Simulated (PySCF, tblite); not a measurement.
**C₅H₄FGaO₂: geometry, infrared bands and NMR shifts**

What infrared bands and NMR shifts should C₅H₄FGaO₂ (`C#CC1=C(F)C=[O+][GaH2-][O]1`) show?

Programs: tblite 0.8.0 and PySCF 2.14.0, with density-fitted response routines of our own. Each step states its level of theory. These are calculated values for one molecule in the gas phase, unless marked as measured. Atoms are numbered from 0 throughout.

## Step 1: Starting geometry

13 atoms, charge 0, multiplicity 1; geometry from: force field or distance geometry start.

Bonds of the start (Å): C0–C1 1.23, C1–C2 1.45, C2–C3 1.32, C3–F4 1.38, C3–C5 1.43, C5–O6 1.24, O6–Ga7 1.84, Ga7–O8 1.86, O8–C2 1.39, C0–H9 1.05, C5–H10 1.11, Ga7–H11 1.61, Ga7–H12 1.63.

## Step 2: Geometry optimisation with GFN2-xTB

Job settings and geometry (Å):

```
{"job": {"kind": "relax", "xc": "GFN2-xTB", "basis": "xTB"}, "charge": 0, "multiplicity": 1}
C      2.581100    -1.866700    -1.137700
C      1.632800    -1.196600    -0.743600
C      0.507100    -0.427200    -0.251400
C      0.686700     0.803000     0.180600
F      1.990000     1.241400     0.167700
C     -0.306600     1.702500     0.692700
O     -1.526000     1.515200     0.807900
Ga    -2.189800    -0.116600     0.285700
O     -0.718700    -1.076100    -0.315800
H      3.388500    -2.441300    -1.471500
H      0.050800     2.694800     1.024100
H     -3.313800     0.049000    -0.857100
H     -2.786600    -0.881000     1.600700
```

On the command line:

```sh
$ OMP_NUM_THREADS=1 python probes_run.py task.json out
```

This one command runs all jobs of the session in turn.

What it wrote:

```text
step      E/eV     max force
  0    -727.63502    6.271
  1    -728.05644    5.442
  2    -728.02958    5.739
  3    -728.30418    1.284
  4    -728.35254    0.803
  5    -728.38631    0.765
  6    -728.40800    0.443
  7    -728.42327    0.419
  8    -728.44107    0.359
  9    -728.44688    0.164
 10    -728.44957    0.118
 11    -728.45081    0.096
 12    -728.45189    0.091
 13    -728.45268    0.079
 14    -728.45339    0.064
 15    -728.45396    0.054
 16    -728.45435    0.044
 17    -728.45459    0.037
 18    -728.45479    0.038
 19    -728.45499    0.042
 20    -728.45518    0.045
 21    -728.45533    0.046
 22    -728.45548    0.038
 23    -728.45562    0.030
 24    -728.45571    0.025
 25    -728.45576    0.024
 26    -728.45581    0.024
 27    -728.45586    0.022
 28    -728.45591    0.017
 29    -728.45594    0.018
 30    -728.45598    0.023
 31    -728.45603    0.025
 32    -728.45611    0.027
 33    -728.45619    0.029
 34    -728.45625    0.027
 35    -728.45630    0.027
 36    -728.45637    0.030
 37    -728.45647    0.033
 38    -728.45657    0.027
 39    -728.45662    0.017
 40    -728.45664    0.014
 41    -728.45665    0.013
 42    -728.45667    0.013
 43    -728.45670    0.012
 44    -728.45671    0.008
```

Along the way: (not every step is listed) (the energy doesn't fall at every step)

```csv
step,energy from step 0 (eV),largest force (eV/Å)
0,0.0000,6.2710
1,-0.4214,5.4419
2,-0.3946,5.7393
3,-0.6692,1.2840
4,-0.7175,0.8031
5,-0.7513,0.7649
6,-0.7730,0.4433
7,-0.7882,0.4186
8,-0.8060,0.3589
11,-0.8158,0.0959
14,-0.8184,0.0637
17,-0.8196,0.0366
20,-0.8202,0.0450
23,-0.8206,0.0298
26,-0.8208,0.0241
29,-0.8209,0.0179
32,-0.8211,0.0273
35,-0.8213,0.0271
38,-0.8216,0.0275
39,-0.8216,0.0175
40,-0.8216,0.0143
41,-0.8216,0.0131
42,-0.8216,0.0129
43,-0.8217,0.0122
44,-0.8217,0.0083
```

Distances of close pairs at the start and the end, largest changes first:

| bond | before (Å) | after (Å) | change (Å) |
| --- | --- | --- | --- |
| O6–Ga7 | 1.837 | 1.955 | +0.118 |
| C2–O8 | 1.388 | 1.274 | -0.115 |
| Ga7–H12 | 1.634 | 1.535 | -0.099 |
| C2–C3 | 1.316 | 1.405 | +0.089 |
| Ga7–H11 | 1.611 | 1.534 | -0.078 |
| Ga7–O8 | 1.856 | 1.933 | +0.076 |
| C3–C5 | 1.435 | 1.384 | -0.051 |
| C5–O6 | 1.239 | 1.267 | +0.028 |

The next job starts from the end point, and lists it.

## Step 3: Harmonic vibrations with GFN2-xTB

Job settings and geometry (Å):

```
{"job": {"kind": "ir", "xc": "GFN2-xTB", "basis": "xTB"}, "charge": 0, "multiplicity": 1}
C      2.510834    -1.870760    -1.129967
C      1.592722    -1.207249    -0.728520
C      0.490107    -0.439550    -0.254563
C      0.742108     0.864809     0.202760
F      2.017217     1.325114     0.169657
C     -0.233269     1.718658     0.687431
O     -1.465496     1.440431     0.785175
Ga    -2.370587    -0.226537     0.310572
O     -0.674664    -0.955232    -0.262998
H      3.322708    -2.439647    -1.478319
H      0.090108     2.716324     1.011381
H     -3.237144     0.018472    -0.931023
H     -2.789031    -0.944347     1.600685
```

What it wrote:

```text
mode    cm-1     km/mol
  1      65.0      0.17
  2      77.7      1.81
  3     100.9      1.00
  4     197.2     29.88
  5     221.9      1.35
  6     234.9      0.91
  7     286.9     10.77
  8     318.0     12.77
  9     321.3      4.22
 10     332.3     32.79
 11     347.7      0.44
 12     426.2     21.63
 13     426.7    133.43
 14     488.5    113.32
 15     540.2     13.07
 16     611.7      0.04
 17     624.1     12.63
 18     675.6    231.38
 19     677.3     59.59
 20     712.1     34.34
 21     764.0      1.61
 22     882.0      4.27
 23    1110.0     55.34
 24    1235.1    117.80
 25    1309.7    339.63
 26    1362.3    304.92
 27    1435.4    536.42
 28    1595.7    470.64
 29    1772.1    667.07
 30    1787.7     44.31
 31    2230.4     94.84
 32    2891.4     21.92
 33    3378.3     25.45
```

The strongest bands and the atoms that carry them (share of the mass-weighted mode):

| cm⁻¹ | km/mol | atoms |
| --- | --- | --- |
| 427 | 133.4 | H11 41 %, H12 41 % |
| 676 | 231.4 | H12 46 %, H11 46 % |
| 1235 | 117.8 | H10 47 %, C3 31 % |
| 1310 | 339.6 | H10 31 %, O6 27 %, C3 18 %, C5 16 % |
| 1362 | 304.9 | C2 46 %, O8 23 %, C5 14 % |
| 1435 | 536.4 | C3 58 %, C2 25 %, C5 13 % |
| 1596 | 470.6 | C5 42 %, C2 22 %, C3 13 %, O6 11 % |
| 1772 | 667.1 | H12 61 %, H11 37 % |

## Step 4: NMR shieldings: PBE0/pcSseg-1

Settings changed since step 3:

```diff
@@ -1,2 +1,2 @@
-{"job": {"kind": "ir", "xc": "GFN2-xTB", "basis": "xTB"}, "charge": 0, "multiplicity": 1}
+{"job": {"kind": "nmr", "xc": "PBE0", "basis": "pcSseg-1"}, "charge": 0, "multiplicity": 1}
 C      2.510834    -1.870760    -1.129967
```

Method: GIAO PBE0/pcSseg-1 NMR shielding, non-relativistic, gas phase.

What it wrote:

```text
coarse grid: 58864 points
cycle   1  E = -2366.7978702062  dE =  1.118e+00  |g| = 1.374e+00  |ddm| = 3.822e+00
cycle   2  E = -2366.1651450639  dE =  6.327e-01  |g| = 2.299e+00  |ddm| = 3.048e+00
cycle   3  E = -2367.0048997191  dE = -8.398e-01  |g| = 4.396e-01  |ddm| = 2.467e+00
cycle   4  E = -2367.0396288788  dE = -3.473e-02  |g| = 1.048e-01  |ddm| = 4.484e-01
cycle   5  E = -2367.0407652017  dE = -1.136e-03  |g| = 3.244e-02  |ddm| = 7.159e-02
cycle   6  E = -2367.0409365623  dE = -1.714e-04  |g| = 1.733e-02  |ddm| = 3.278e-02
cycle   7  E = -2367.0410064482  dE = -6.989e-05  |g| = 4.678e-03  |ddm| = 1.409e-02
cycle   8  E = -2367.0410106880  dE = -4.240e-06  |g| = 1.369e-03  |ddm| = 4.688e-03
final grid: 124840 points
cycle   9  E = -2367.0409843869  dE =  8.088e-07  |g| = 2.508e-03  |ddm| = 4.586e-03
cycle  10  E = -2367.0409800606  dE =  4.326e-06  |g| = 5.256e-03  |ddm| = 6.970e-03
cycle  11  E = -2367.0409855160  dE = -5.455e-06  |g| = 5.258e-04  |ddm| = 4.963e-03
cycle  12  E = -2367.0409855689  dE = -5.286e-08  |g| = 7.740e-05  |ddm| = 4.541e-04
cycle  13  E = -2367.0409855702  dE = -1.333e-09  |g| = 2.228e-05  |ddm| = 6.235e-05
cycle  14  E = -2367.0409855703  dE = -1.114e-10  |g| = 2.838e-06  |ddm| = 1.911e-05
converged SCF energy = -2367.0409855703

GIAO shielding tensors (ppm)
atom      isotropic    diamagn.    paramagn.     s11        s22        s33       span
  0 C       81.775     258.167    -176.393     27.473     34.229    183.621    156.148
  1 C      105.607     252.270    -146.663     10.473     10.709    295.639    285.166
  2 C       18.678     249.679    -231.002    -56.942      9.916    103.059    160.001
  3 C       27.545     255.076    -227.532    -55.284     43.730     94.189    149.473
  4 F      364.145     472.358    -108.213    354.845    360.166    377.425     22.579
  5 C        4.926     247.394    -242.468    -78.911     -7.002    100.690    179.601
  6 O       38.802     402.042    -363.240   -188.956    -54.479    359.841    548.797
  7 Ga    1489.472    2636.253   -1146.781   1283.548   1363.853   1821.015    537.467
  8 O       53.758     403.129    -349.372   -130.740    -49.326    341.338    472.078
  9 H       28.055      33.401      -5.345     24.469     24.890     34.807     10.338
 10 H       22.834      27.117      -4.283     20.367     22.848     25.286      4.919
 11 H       26.808      27.702      -0.894     21.038     21.514     37.871     16.833
 12 H       26.811      27.705      -0.894     21.042     21.530     37.861     16.819
```

Wall time 54 s (1 thread of Arm Neoverse V1, shared host); peak memory 0.87 GiB.

The references, computed at this level on geometries of the same kind, shield at (ppm): 1H TMS 31.72, 13C TMS 186.9, 19F CFCl3 170.9, 17O H2O 336.1. Their shielding less the atom's gives the shift. The references are single molecules in the gas phase, so shifts against H2O, NH3, PH3, H3PO4 or CFCl3 are not on the usual liquid scales and can be off by tens of ppm. Atoms listed in one row are averaged.

| atoms | environment | σ (ppm) | δ (ppm) |
| --- | --- | --- | --- |
| C5 | aldehyde carbonyl carbon | 4.9 | 182.0 |
| C2 | alkene carbon bearing oxygen | 18.7 | 168.2 |
| C3 | β carbon of an enol-ether or enamine type C=C | 27.5 | 159.4 |
| C0 | terminal alkyne carbon | 81.8 | 105.2 |
| C1 | alkyne carbon | 105.6 | 81.3 |
| H10 | hydrogen on an aldehyde carbonyl carbon | 22.83 | 8.88 |
| H11, H12 | hydrogen on a Ga bonded to 2 O, in a 6-membered ring | 26.81 | 4.91 |
| H9 | hydrogen on a terminal alkyne carbon | 28.06 | 3.66 |
| F4 | vinylic fluorine | 364.1 | -193.2 |
| O6 | donor oxygen of a Lewis adduct | 38.8 | 297.3 |
| O8 | oxygen bonded to C, Ga, in a 6-membered ring | 53.8 | 282.3 |
| Ga7 | Ga bonded to 2 O, 2 H, in a 6-membered ring | 1489 | – |

The run also stored atomic charges by several schemes (e):

| atoms | Mulliken | IAO | Hirshfeld | ESP fit |
| --- | --- | --- | --- | --- |
| C0 | -0.30 | -0.14 | -0.04 | -0.22 |
| C1 | 0.38 | -0.04 | -0.04 | -0.18 |
| C2 | 0.22 | 0.30 | 0.13 | 0.58 |
| C3 | 0.13 | 0.13 | 0.02 | -0.10 |
| F4 | -0.27 | -0.27 | -0.09 | -0.16 |
| C5 | 0.32 | 0.18 | 0.10 | 0.24 |
| O6 | -0.58 | -0.44 | -0.20 | -0.42 |
| Ga7 | 0.83 | 0.67 | 0.40 | 0.74 |
| O8 | -0.59 | -0.44 | -0.20 | -0.45 |

Mayer bond orders: C0–C1 2.32, C1–C2 1.02, C2–C3 1.24, C3–F4 0.95, C3–C5 1.37, C5–O6 1.40, O6–Ga7 0.39, Ga7–O8 0.39, O8–C2 1.40.

Ring of atoms C2, C3, C5, O6, Ga7, O8: NICS(0) 2.1, NICS(1) 0.1, NICS(1)zz 5.2 ppm (means of both faces).

The fields below are evaluated on a grid from the run's orbitals.

Frontier orbitals at PBE0/pcSseg-1, with the share of their density that lies nearest to each atom:

```csv
orbital,energy (eV),lies on
HOMO,-7.18,C3 29 %; O6 16 %; O8 13 %
LUMO,-2.98,C2 25 %; C5 20 %; C0 14 %
```

ELF in a plane through or near 11 of the atoms.

Ten even steps from '0' (0.00) to '9' (1.00):
```
0000000000000000000000000000
0000000000000000000000000000
0000000000000000100000000000
0000000000000008971000000000
0000000000266009996000000000
0000000003778109991000000000
0000000005827353441320000000
0000000001454573278860000000
0000002430015245623850000000
0000035786546830388620000000
0004998483386342111100000000
0008999544364758166110000000
0008999588613738176221000000
0001775566304884122220000000
0000000232001540012210000000
0000000000000000000000000000
0000000000000000000000000000
0000000000000000000000000000
0000000000000000000000000000
0000000000000000000000000000
```
The map spans 13.7 Å across and 10.4 Å up, centred on the molecule. Atoms in the plane (x, y in Å): C0 (-3.2, -0.7), C1 (-2.1, -0.5), C2 (-0.7, -0.2), C3 (-0.3, 1.1), F4 (-1.2, 2.1), C5 (1.1, 1.5), O6 (2.1, 0.8), Ga7 (2.1, -1.2), O8 (0.2, -1.2), H9 (-4.3, -1.0), H10 (1.2, 2.6).

log10 of the density (e/Å³) in the same plane.

Values, 10 rows by 14 columns:
```
-4.0 -4.0 -4.0 -4.0 -4.0 -4.0 -4.0 -4.0 -4.0 -4.0 -4.0 -4.0 -4.0 -4.0
-4.0 -4.0 -4.0 -4.0 -4.0 -3.5 -3.2 -3.0 -2.4 -3.0 -4.0 -4.0 -4.0 -4.0
-4.0 -4.0 -4.0 -4.0 -2.9 -1.1 -0.7 -1.5 -0.4 -1.6 -3.4 -4.0 -4.0 -4.0
-4.0 -4.0 -4.0 -3.3 -2.0  0.3  0.6 -0.1  0.5 -0.7 -1.7 -3.9 -4.0 -4.0
-4.0 -4.0 -2.7 -1.8 -1.3 -1.0  0.1  0.1  0.1  1.1 -1.0 -3.1 -4.0 -4.0
-4.0 -3.1 -1.2 -0.1  0.3  0.7  1.8 -0.1 -0.7 -0.3 -1.3 -2.8 -4.0 -4.0
-4.0 -3.0 -1.0  0.0  0.0 -0.4 -0.4  1.6 -0.2  2.7 -0.9 -2.3 -3.7 -4.0
-4.0 -4.0 -2.7 -2.0 -1.8 -2.1 -1.6 -1.1 -1.4 -1.0 -1.5 -2.6 -3.9 -4.0
-4.0 -4.0 -4.0 -4.0 -3.7 -4.0 -4.0 -3.6 -3.1 -2.7 -2.9 -3.6 -4.0 -4.0
-4.0 -4.0 -4.0 -4.0 -4.0 -4.0 -4.0 -4.0 -4.0 -4.0 -4.0 -4.0 -4.0 -4.0
```
The map spans 13.7 Å across and 10.4 Å up, centred on the molecule. Atoms in the plane (x, y in Å): C0 (-3.2, -0.7), C1 (-2.1, -0.5), C2 (-0.7, -0.2), C3 (-0.3, 1.1), F4 (-1.2, 2.1), C5 (1.1, 1.5), O6 (2.1, 0.8), Ga7 (2.1, -1.2), O8 (0.2, -1.2), H9 (-4.3, -1.0), H10 (1.2, 2.6).

On the surface of density 0.002 e/bohr³ the electrostatic potential runs from -0.87 V near O8 to 1.89 V near H9.

## Step 5: Outcome

```
                                                              quantity                                 value
                             strongest single infrared mode (GFN2-xTB)                 1772 cm⁻¹, 667 km/mol
                                          zero-point energy (GFN2-xTB)                         42.1 kcal/mol
                                13C shifts against TMS (PBE0/pcSseg-1)  182.0, 168.2, 159.4, 105.2, 81.3 ppm
1H shifts against TMS (PBE0/pcSseg-1, means over atoms taken as alike)                  8.88, 4.91, 3.66 ppm
                              19F shifts against CFCl3 (PBE0/pcSseg-1)                            -193.2 ppm
                                17O shifts against H2O (PBE0/pcSseg-1)                      297.3, 282.3 ppm
                                      shieldings of Ga (PBE0/pcSseg-1)                        Ga7 1489.5 ppm
                                 surface potential, least and greatest                    -0.87 V and 1.89 V
```

The optimisation took 44 steps and gained 0.822 eV; among the close pairs (by a distance rule), O6–Ga7 changed most, from 1.837 to 1.955 Å. No mode is imaginary among the 33: a minimum at this level. The strongest single mode, at 1772 cm⁻¹, moves mainly H12 and H11. GFN2-xTB is a fitted tight-binding method: band positions and strengths are rough. Its intensities can rank the bands wrongly. H10 (hydrogen on an aldehyde carbonyl carbon) lies farthest downfield among hydrogen, at 8.88 ppm; the formyl region, downfield of aromatic protons. At PBE0/pcSseg-1, counted by nearest atom on the grid, the HOMO lies on C3 29 %; O6 16 %, the LUMO on C2 25 %; C5 20 %. Spin-orbit coupling is left out, which matters for shieldings and couplings at and beside the heavy atoms.
